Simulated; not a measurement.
# Cl on C(100)-2x1, H-covered but for one site, underside capped with H: two geometries relaxed, part 2 of 2

Are the two ends of the hop to the nearest other hollow separate minima, and which lies lower? Each is relaxed from a guess. The slab cell is 2×2, and the adsorbate is set down on it by hand.

DFT LDA, plane waves, PAW, scalar-relativistic, no spin polarisation.

## (5) The log goes on: end point B relaxed

Output, continued:

```text
preconditioner: auto → Resta (q_TF=auto, 2.127 Å⁻¹)  ε∞=2.3  [insulator: Δε(μ)=0.466 eV  Ē_g=15.538 eV  σ=0.020 eV  W_gap=1.00  n_scr=74 (ndim 8)  ℏωp=17.6 eV  f_vac=0.535  D(μ)=0.00/eV (n_scr^D=0)  ε∞_Penn≈2.3  vacuum switching on, ρ_ref=1.8e-2 e/Å³]
relax step   9: F+E_penalty+E_count = -6061.09942323 eV  Δ(F+E_penalty+E_count) = -2.294e-1 eV  max|allowed force component| = 8.463e-1 eV/Å  Δτ_max = 0.1950 Å  (5 SCF iters, dr2 threshold 1.00e-4 eV, accepted)
preconditioner: auto → Resta (q_TF=auto, 2.127 Å⁻¹)  ε∞=2.3  [insulator: Δε(μ)=0.594 eV  Ē_g=15.520 eV  σ=0.020 eV  W_gap=1.00  n_scr=74 (ndim 8)  ℏωp=17.6 eV  f_vac=0.535  D(μ)=0.00/eV (n_scr^D=0)  ε∞_Penn≈2.3  vacuum switching on, ρ_ref=1.7e-2 e/Å³]
relax step  10: F+E_penalty+E_count = -6061.38641302 eV  Δ(F+E_penalty+E_count) = -2.870e-1 eV  max|allowed force component| = 9.580e-1 eV/Å  Δτ_max = 0.1954 Å  (5 SCF iters, dr2 threshold 1.00e-4 eV, accepted)
preconditioner: auto → Resta (q_TF=auto, 2.127 Å⁻¹)  ε∞=2.3  [insulator: Δε(μ)=0.696 eV  Ē_g=15.487 eV  σ=0.020 eV  W_gap=1.00  n_scr=74 (ndim 8)  ℏωp=17.6 eV  f_vac=0.535  D(μ)=0.00/eV (n_scr^D=0)  ε∞_Penn≈2.3  vacuum switching on, ρ_ref=1.7e-2 e/Å³]
relax step  11: F+E_penalty+E_count = -6061.65861953 eV  Δ(F+E_penalty+E_count) = -2.722e-1 eV  max|allowed force component| = 1.273e0 eV/Å  Δτ_max = 0.2000 Å  (5 SCF iters, dr2 threshold 1.00e-4 eV, accepted)
preconditioner: auto → Resta (q_TF=auto, 2.127 Å⁻¹)  ε∞=2.3  [insulator: Δε(μ)=1.094 eV  Ē_g=15.491 eV  σ=0.020 eV  W_gap=1.00  n_scr=74 (ndim 8)  ℏωp=17.6 eV  f_vac=0.536  D(μ)=0.00/eV (n_scr^D=0)  ε∞_Penn≈2.3  vacuum switching on, ρ_ref=1.7e-2 e/Å³]
relax step  12: F+E_penalty+E_count = -6062.05661584 eV  Δ(F+E_penalty+E_count) = -3.980e-1 eV  max|allowed force component| = 1.516e0 eV/Å  Δτ_max = 0.1942 Å  (5 SCF iters, dr2 threshold 1.00e-4 eV, accepted)
preconditioner: auto → Resta (q_TF=auto, 2.127 Å⁻¹)  ε∞=2.3  [insulator: Δε(μ)=1.652 eV  Ē_g=15.469 eV  σ=0.020 eV  W_gap=1.00  n_scr=74 (ndim 8)  ℏωp=17.6 eV  f_vac=0.539  D(μ)=0.00/eV (n_scr^D=0)  ε∞_Penn≈2.3  vacuum switching on, ρ_ref=1.7e-2 e/Å³]
relax step  13: F+E_penalty+E_count = -6062.51828075 eV  Δ(F+E_penalty+E_count) = -4.617e-1 eV  max|allowed force component| = 1.625e0 eV/Å  Δτ_max = 0.1923 Å  (5 SCF iters, dr2 threshold 1.00e-4 eV, accepted)
preconditioner: auto → Resta (q_TF=auto, 2.127 Å⁻¹)  ε∞=2.3  [insulator: Δε(μ)=2.436 eV  Ē_g=15.459 eV  σ=0.020 eV  W_gap=1.00  n_scr=74 (ndim 8)  ℏωp=17.6 eV  f_vac=0.542  D(μ)=0.00/eV (n_scr^D=0)  ε∞_Penn≈2.3  vacuum switching on, ρ_ref=1.7e-2 e/Å³]
relax step  14: F+E_penalty+E_count = -6062.95498613 eV  Δ(F+E_penalty+E_count) = -4.367e-1 eV  max|allowed force component| = 1.136e0 eV/Å  Δτ_max = 0.1928 Å  (5 SCF iters, dr2 threshold 1.00e-4 eV, accepted)
preconditioner: auto → Resta (q_TF=auto, 2.127 Å⁻¹)  ε∞=2.3  [insulator: Δε(μ)=2.360 eV  Ē_g=15.479 eV  σ=0.020 eV  W_gap=1.00  n_scr=74 (ndim 8)  ℏωp=17.6 eV  f_vac=0.546  D(μ)=0.00/eV (n_scr^D=0)  ε∞_Penn≈2.3  vacuum switching on, ρ_ref=1.7e-2 e/Å³]
relax step  15: F+E_penalty+E_count = -6063.11682512 eV  Δ(F+E_penalty+E_count) = -1.618e-1 eV  max|allowed force component| = 1.113e0 eV/Å  Δτ_max = 0.1949 Å  (5 SCF iters, dr2 threshold 1.00e-4 eV, accepted)
preconditioner: auto → Resta (q_TF=auto, 2.127 Å⁻¹)  ε∞=2.3  [insulator: Δε(μ)=2.318 eV  Ē_g=15.430 eV  σ=0.020 eV  W_gap=1.00  n_scr=74 (ndim 8)  ℏωp=17.6 eV  f_vac=0.547  D(μ)=0.00/eV (n_scr^D=0)  ε∞_Penn≈2.3  vacuum switching on, ρ_ref=1.7e-2 e/Å³]
relax step  16: F+E_penalty+E_count = -6063.10405943 eV  Δ(F+E_penalty+E_count) = +1.277e-2 eV  max|allowed force component| = 6.339e-1 eV/Å  Δτ_max = 0.2000 Å  (5 SCF iters, dr2 threshold 1.00e-4 eV, rejected (line search))
preconditioner: auto → Resta (q_TF=auto, 2.127 Å⁻¹)  ε∞=2.3  [insulator: Δε(μ)=2.322 eV  Ē_g=15.410 eV  σ=0.020 eV  W_gap=1.00  n_scr=74 (ndim 8)  ℏωp=17.6 eV  f_vac=0.545  D(μ)=0.00/eV (n_scr^D=0)  ε∞_Penn≈2.3  vacuum switching on, ρ_ref=1.7e-2 e/Å³]
relax step  17: F+E_penalty+E_count = -6063.16621312 eV  Δ(F+E_penalty+E_count) = -4.939e-2 eV  max|allowed force component| = 2.309e-1 eV/Å  Δτ_max = 0.0975 Å  (7 SCF iters, accepted)
preconditioner: auto → Resta (q_TF=auto, 2.127 Å⁻¹)  ε∞=2.3  [insulator: Δε(μ)=2.317 eV  Ē_g=15.413 eV  σ=0.020 eV  W_gap=1.00  n_scr=74 (ndim 8)  ℏωp=17.6 eV  f_vac=0.545  D(μ)=0.00/eV (n_scr^D=0)  ε∞_Penn≈2.3  vacuum switching on, ρ_ref=1.7e-2 e/Å³]
relax step  18: F+E_penalty+E_count = -6063.16832042 eV  Δ(F+E_penalty+E_count) = -2.107e-3 eV  max|allowed force component| = 5.294e-2 eV/Å  Δτ_max = 0.0185 Å  (4 SCF iters, dr2 threshold 3.33e-6 eV, accepted)
relax step  19: F+E_penalty+E_count = -6063.16855216 eV  Δ(F+E_penalty+E_count) = -2.317e-4 eV  max|allowed force component| = 1.629e-2 eV/Å  Δτ_max = 0.0046 Å  (4 SCF iters, accepted)
Free energy (F): -6063.168552 eV
Harris-Foulkes:  -6063.168552 eV  (|F-HF|=2.59e-8)
Internal energy: -6063.168552 eV  (E = F + TS)
E sigma→0 (E₀):  -6063.168552 eV
Fermi energy:    2.923655 eV
--- Per-component energies (eV) ---
  E_band       = -708.251614
  E_kinetic    = 2123.967438
  E_local      = -44478.793367  (includes V_loc(G=0)·N_el)
  E_nonlocal   = 524.583578
  E_hartree    = 21363.967252
  E_xc         = -1154.155868
  E_vxc        = -1420.422002  (∫ρ·V_xc dr)
  E_paw        = -2483.227007  (= ΣΔE_a)
  E_vpaw       = -185.516865  (= ΣTr[D̂ρ^β])
  E_aug_tail   = -0.012331  (compensation charges beyond the density's cutoff)
  E_ewald      = 18039.054611
  E_core_change = 1.447141  (= ΣΔE_core)
  E_smearing   = -0.000000  (= −TS)
  E_closure    = -0.000000  (closes the sum)
  Σ components = -6063.168552   (vs F -6063.168552, Δ=0.00e0)
--- Forces (eV/Å), atoms counted from 1 ---
  atom   1  H     -8.98341500    -0.04222934     0.10230388
  atom   2  H      8.98339418    -0.04226121     0.10237265
  atom   3  H     -8.97913137    -0.04362942     0.10179902
  atom   4  H      8.97906470    -0.04368259     0.10173726
  atom   5  H     -8.98683152     0.04481818     0.09871517
  atom   6  H      8.98678404     0.04479093     0.09877780
  atom   7  H     -8.97233551     0.04034106     0.10611040
  atom   8  H      8.97221938     0.04036645     0.10617831
  atom   9  C      0.00036958    -0.15080069     1.34678575
[...]
  atom  10  C     -0.00023062    -0.14658781     1.34923044
  atom  11  C      0.00026963     0.15092098     1.33751931
  atom  12  C      0.00031582     0.13743156     1.39457373
  atom  13  C      0.00293297     0.02996883    -3.38786323
  atom  14  C      0.00225388    -0.08863573    -3.27185023
  atom  15  C     -0.00033808     0.02020183     0.19207514
  atom  16  C     -0.00043197     0.05266832     0.21466949
  atom  17  C     -0.00088087    -0.00044412    -0.00145889
  atom  18  C     -0.00163804    -0.00113108     0.00150921
  atom  19  C      0.00193480    -0.00307741    -0.00111063
  atom  20  C      0.00206055    -0.00086596     0.00133855
  atom  21  C     -0.00551859     0.00329876     0.00188791
  atom  22  C     -0.00610392     0.00317852    -0.00010430
  atom  23  C     -0.00285638    -0.00097052     0.00008699
  atom  24  C     -0.00216476    -0.00230840    -0.00170341
  atom  25  C      0.00823336    -0.00192588    -0.00070346
  atom  26  C      0.01629466     0.00027742     0.00099893
  atom  27  C     -0.00148428    -0.00258741     0.00352604
  atom  28  C      0.00506520     0.00180525     0.00151659
  atom  29  H     -0.00917320     0.00114935    -0.00174633
  atom  30  H      0.00068618    -0.00019196    -0.00058594
  atom  31  H     -0.00315286     0.00029565     0.00077028
  atom  32  Cl    -0.00610493     0.00012072     0.00249636
  max |Σ_I F_I| component: 3.04e-4 eV/Å
--- Relaxed structure (19 steps of the walk, 18 accepted, 0 SCFs on fresh bases) ---
  F+E_penalty+E_count = -6063.16855216 eV   max|allowed force component| = 1.629e-2 eV/Å
  atoms:
    - { symbol: H, position: [0.42778688, 0.0, 0.05835817] }
    - { symbol: H, position: [0.07221316000000001, 0.0, 0.05835817] }
    - { symbol: H, position: [0.92778692, 0.0, 0.05835817] }
    - { symbol: H, position: [0.5722132000000001, 0.0, 0.05835817] }
    - { symbol: H, position: [0.42778688, 0.5000000400000001, 0.05835817] }
    - { symbol: H, position: [0.07221316000000001, 0.5000000400000001, 0.05835817] }
    - { symbol: H, position: [0.92778692, 0.5000000400000001, 0.05835817] }
    - { symbol: H, position: [0.5722132000000001, 0.5000000400000001, 0.05835817] }
    - { symbol: C, position: [0.25000002000000004, 0.0, 0.0953981] }
    - { symbol: C, position: [0.7500000600000001, 0.0, 0.0953981] }
    - { symbol: C, position: [0.25000002000000004, 0.5000000400000001, 0.0953981] }
    - { symbol: C, position: [0.7500000600000001, 0.5000000400000001, 0.0953981] }
    - { symbol: C, position: [0.25000002000000004, 0.25000002000000004, 0.14748277] }
    - { symbol: C, position: [0.7500000600000001, 0.25000002000000004, 0.14748277] }
    - { symbol: C, position: [0.25000002000000004, 0.7500000600000001, 0.14748277] }
    - { symbol: C, position: [0.7500000600000001, 0.7500000600000001, 0.14748277] }
    - { symbol: C, position: [0.0004979272070365232, 0.25050765338016967, 0.19488241282980884] }
    - { symbol: C, position: [0.4995344127490765, 0.2505111264125167, 0.1948833144286003] }
    - { symbol: C, position: [9.527114506817515e-5, 0.7498836140538858, 0.20291892415097204] }
    - { symbol: C, position: [0.4998941051083581, 0.749874561819011, 0.20291785921817057] }
    - { symbol: C, position: [-0.000897792194191942, 0.016868632399236375, 0.25118143387390207] }
    - { symbol: C, position: [0.5009313035629213, 0.016861343732337893, 0.251189001324285] }
    - { symbol: C, position: [-0.00010908549787056817, 0.4832748650689728, 0.251093927022697] }
    - { symbol: C, position: [0.5001409520020808, 0.48328843911282016, 0.2511025299781543] }
    - { symbol: C, position: [0.2499814282882104, 0.09273235758681223, 0.2973131400074319] }
    - { symbol: C, position: [0.7499690383364914, 0.09059793188947106, 0.2978148875777004] }
    - { symbol: C, position: [0.25000387818896136, 0.4117216660020176, 0.29742973539613526] }
    - { symbol: C, position: [0.749998267040695, 0.4110919178591237, 0.297964605248447] }
    - { symbol: H, position: [0.7504109525513906, 0.0061325739810896875, 0.35699402989464196] }
    - { symbol: H, position: [0.24996195181417724, 0.49100425235226136, 0.35717433469289406] }
    - { symbol: H, position: [0.7501527009720549, 0.49529790936671814, 0.3573635152879548] }
    - { symbol: Cl, position: [0.250291821188466, 0.9706799434581094, 0.39542810701543396] }
```

It took 2 min on 2 threads of Arm Neoverse V1, shared host; peak memory 0.69 GiB.

Relaxation path:

```tsv
step	energy from step 1 (eV/cell)	largest force component (eV/Å)
1	0.0000	5.7067
2	-2.2957	3.6991
3	-3.3223	2.3818
4	-3.9225	1.3844
5	-4.2913	0.7193
6	-4.4924	0.6391
7	-4.6673	0.6633
8	-4.8580	0.7361
9	-5.0874	0.8463
10	-5.3744	0.9580
11	-5.6466	1.2731
12	-6.0446	1.5162
13	-6.5063	1.6254
14	-6.9430	1.1364
15	-7.1048	1.1133
16x	-7.0921	0.6339
17	-7.1542	0.2309
18	-7.1563	0.0529
19	-7.1566	0.0163
```

Step 1 is the start. 1 step was tried and not accepted (marked x). 16 atoms are held fixed.

Largest move: Cl32, 2.30 Å.

## (6) Summary of results

The summary covers parts 1 to 2.

```
                           quantity                     value
                              end A  20 moves, 6.587 eV lower
                              end B  17 moves, 7.157 eV lower
largest difference between the ends                    0.00 Å
            end B relative to end A                 +0.000 eV
```

What this shows: The two relaxations end at one structure, within 0.00 Å: no second minimum was found from this start, which doesn't rule one out. 
